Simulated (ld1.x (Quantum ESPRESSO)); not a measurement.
# N: related potentials compared, part 2 of 2

Aim: generate and test one potential in full, then change a few of its settings and see what happens to hardness, ghosts and transferability.

ld1.x (Quantum ESPRESSO) 7.5; first potential PBE, scalar-relativistic. The steps go on from the part before.

## (6) Variant: non-relativistic; waves 2p channel at 0.8 Ry: rcut 1.80, rcutus 2.00 bohr

Contents of N.in:

```
 &input
   title='N', zed=7., rel=0, dft='PBE', iswitch=3,
   config='[He] 2s2 2p3',
   nld=2, rlderiv=2.20, eminld=-3.0, emaxld=5.0, deld=0.02
 /
 &inputp
   pseudotype=3, lpaw=.true., tm=.true., lloc=-1, rcloc=1.85,
   nlcc=.true.,
   which_augfun='BESSEL', rmatch_augfun=0.75,
   file_pseudopw='N.UPF', file_wfcaegen='ae.wfc', file_wfcncgen='nc.wfc', file_beta='beta', file_chi='chi', file_wfcusgen='us.wfc'
 /
4
2S  1  0   2.00   0.00  0.75  0.80  0.0
2S  1  0   0.00   1.45  0.75  0.80  0.0
2P  2  1   3.00   0.00  1.80  2.00  0.0
2P  2  1   0.00   0.80  1.80  2.00  0.0
 &test
   configts(1)='2s2 2p3'
 /
```

Command:

```sh
$ ld1.x < N.in > N.out
```

What the program wrote to N.out (without the banner and most projector matrices):

```text
     Program LD1 v.7.5
     --------------------------- All-electron run ----------------------------

     N

     atomic number is  7.00
     dft =PBE   lsd =0 sic =0 latt =0  beta=0.20 tr2=1.0E-14
     Exchange-correlation= PBE
                           (   1   4   3   4   0   0   0)
     mesh =1085 r(mesh) =  99.89202 a.u. xmin = -7.00 dx = 0.01250
     1 Ry =  13.60569312 eV

     n l     nl                  e(Ry)          e(Ha)          e(eV)
     1 0     1S 1( 2.00)       -28.2585       -14.1293      -384.4769
     2 0     2S 1( 2.00)        -1.3640        -0.6820       -18.5577
     2 1     2P 1( 3.00)        -0.5215        -0.2607        -7.0948

     final scf error:  4.0E-15 reached in  29 iterations

     Etot =    -108.842527 Ry,     -54.421263 Ha,   -1480.878020 eV

     Ekin =     108.503513 Ry,      54.251756 Ha,    1476.265496 eV
     Encl =    -255.957393 Ry,    -127.978697 Ha,   -3482.477748 eV
     Eh   =      51.734998 Ry,      25.867499 Ha,     703.890506 eV
     Exc  =     -13.123644 Ry,      -6.561822 Ha,    -178.556274 eV

     normalization and overlap integrals

     s(1S/1S) =  1.000000  <r> =   0.2299  <r2> =    0.0715  r(max) =   0.1483
     s(2S/2S) =  1.000000  <r> =   1.3207  <r2> =    2.1186  r(max) =   1.0167
     s(2P/2P) =  1.000000  <r> =   1.4840  <r2> =    2.9187  r(max) =   0.9793

     ------------------------ End of All-electron run ------------------------

     --------------------- Generating PAW atomic setup --------------------

      Generating local potential from pseudized AE potential:
      Matching radius rcloc =   1.8500

      Local pseudo, rcloc= 1.830 Estimated cut-off energy=     7.37 Ry

      Computing core charge for nlcc:

       r > 0.41 : true rho core
       r < 0.41 : rho core = a sin(br)/r    a=   7.80  b=   6.25

      Integrated core pseudo-charge :   0.74
      Wfc-us  2S rcutus= 0.802  Estimated cut-off energy=    65.31 Ry
      Wfc-us  2S rcutus= 0.802  Estimated cut-off energy=    69.26 Ry
      Wfc-us  2P rcutus= 2.022  Estimated cut-off energy=    19.48 Ry
      Wfc-us  2P rcutus= 2.022  Estimated cut-off energy=    36.89 Ry

     Required augmentation: BESSEL   radius:    0.750000
     Suggested rho cutoff for augmentation:  96.04 Ry

     Estimated PAW energy =  -27.592430 Ryd

     The PAW screened D coefficients
    -0.13207    -0.01480     0.00000     0.00000
    -0.01480     0.10963     0.00000     0.00000
     0.00000     0.00000    -0.74102    -0.51115
     0.00000     0.00000    -0.51115    -0.91556

     The PAW descreened D coefficients (US)
     0.12728     0.26575     0.00000     0.00000
     0.26575     0.40873     0.00000     0.00000
     0.00000     0.00000     1.01205     0.07004
     0.00000     0.00000     0.07004    -1.07281

     ------------------- End of pseudopotential generation -------------------

     [... the all-electron block is printed once more ...]


     Computing logarithmic derivative in   2.19319
     Computing logarithmic derivative in   2.19319
     Computing the partial wave expansion
     R is outside the sphere for l=    0 j= 0.00
     R is outside the sphere for l=    0 j= 0.00
     R is outside the sphere for l=    1 j= 0.00
     R is outside the sphere for l=    1 j= 0.00

     ---------------------- Testing the pseudopotential ----------------------

     N

     atomic number is  7.00   valence charge is  5.00
     dft = SLA  PW   PBX  PBC   lsd =0 sic =0 latt =0  beta=0.20 tr2=1.0E-14
     mesh =1085 r(mesh) =  99.89202 xmin = -7.00 dx = 0.01250

     n l     nl             e AE (Ry)        e PS (Ry)    De AE-PS (Ry)
     1 0     2S   1( 2.00)       -1.36397       -1.36397        0.00000
     2 1     2P   1( 3.00)       -0.52146       -0.52146        0.00000

     eps = 1.6E-17  iter =  1

     Etot =    -108.842527 Ry,     -54.421263 Ha,   -1480.878020 eV
     Etotps =   -27.592430 Ry,     -13.796215 Ha,    -375.414130 eV

     Ekin =      20.431662 Ry,      10.215831 Ha,     277.986922 eV
     Encl =     -51.233003 Ry,     -25.616501 Ha,    -697.060515 eV
     Ehrt =      16.332555 Ry,       8.166278 Ha,     222.215737 eV
     Ecxc =     -13.123644 Ry,      -6.561822 Ha,    -178.556274 eV
     (Ecc =      -1.457227 Ry,      -0.728613 Ha,     -19.826580 eV)

     ---------------------- End of pseudopotential test ----------------------
```

Run time: 1.2 s. Hardware: 1 thread, shared host. This counts the later configuration tests of the new file too.

The new file went through the configuration test as well (its log is not shown).

Contents of N.test.in:

```
 &input
   title='N', zed=7., rel=0, dft='PBE', iswitch=2,
   config='[He] 2s2 2p3'
 /
 &test
   file_pseudo='N.UPF', nconf=8,
   configts(1)='2s2 2p3',
   configts(2)='2s2 2p2',
   configts(3)='2s2 2p1',
   configts(4)='2s2 2p0',
   configts(5)='2s1 2p3',
   configts(6)='2s1 2p4',
   configts(7)='2s2 2p3.3',
   configts(8)='2s0 2p5'
 /
```

Energies count from the reference configuration 2s2 2p3; the error is all-electron less pseudo.

```tsv
valence configuration	charge	ΔE all-electron (eV)	error AE − PS (meV)
2s2 2p2	+1	13.597	+32
2s2 2p1	+2	42.456	+150
2s2 2p0	+3	89.541	+284
2s1 2p3	+1	25.345	-3.3
2s1 2p4	0	11.477	+22
2s2 2p3.3	-0.3	-1.620	+1.4
2s0 2p5	0	22.981	+1.4
```

Compared with the first run, the loose cutoff stays at 50 Ry, the largest error in the tests that it solved is +284 meV (2s2 2p0) and there is no bound ghost.

## (7) Comparison

This closing draws on all 2 parts.

Cutoffs, loose and tight: the cutoffs (Ry, on a coarse ladder) from which the occupation-weighted sum of valence levels, in a spherical-Bessel basis at the reference potential, stays within 10 and 1 mRy of its value at 400 Ry; empty and scattering waves don't count. The number of plane waves in a given cell goes as the cutoff to the power 3/2; it is given for the loose cutoff, relative to the first potential. Test errors are all-electron less pseudo; runs with another core, reference, functional or relativity have tests of their own. The phase difference is the largest within 1 Ry of zero, over the channels with partial waves.

```csv
change,outcome,"cutoff, loose","cutoff, tight","plane waves, relative",bound ghosts,largest test error (meV),phase difference near zero (rad),lowest overlap eigenvalue (Bessel basis)
first potential,generated,50 Ry,70 Ry,1.00,none,+284,0.000,0.297
"non-relativistic; waves 2p channel at 0.8 Ry: rcut 1.80, rcutus 2.00 bohr",generated,50 Ry,70 Ry,1.00,none,+284,0.000,0.301
```

In words: 

The first potential by itself. The worst unpolarised test, 2s2 2p0, is off by 284 meV on 89.5 eV; by total energies transferability rates as poor. That test lies far up in energy; among those under 40 eV, nearer to bonding, the largest error is 35 meV. It counts as of middling hardness, with 50 Ry needed at the looser tolerance. The slowest occupied level is 2s: taken alone it needs 60 Ry to come within 1 mRy, against 18 Ry for 2p. It is free of bound ghosts as far as tested.
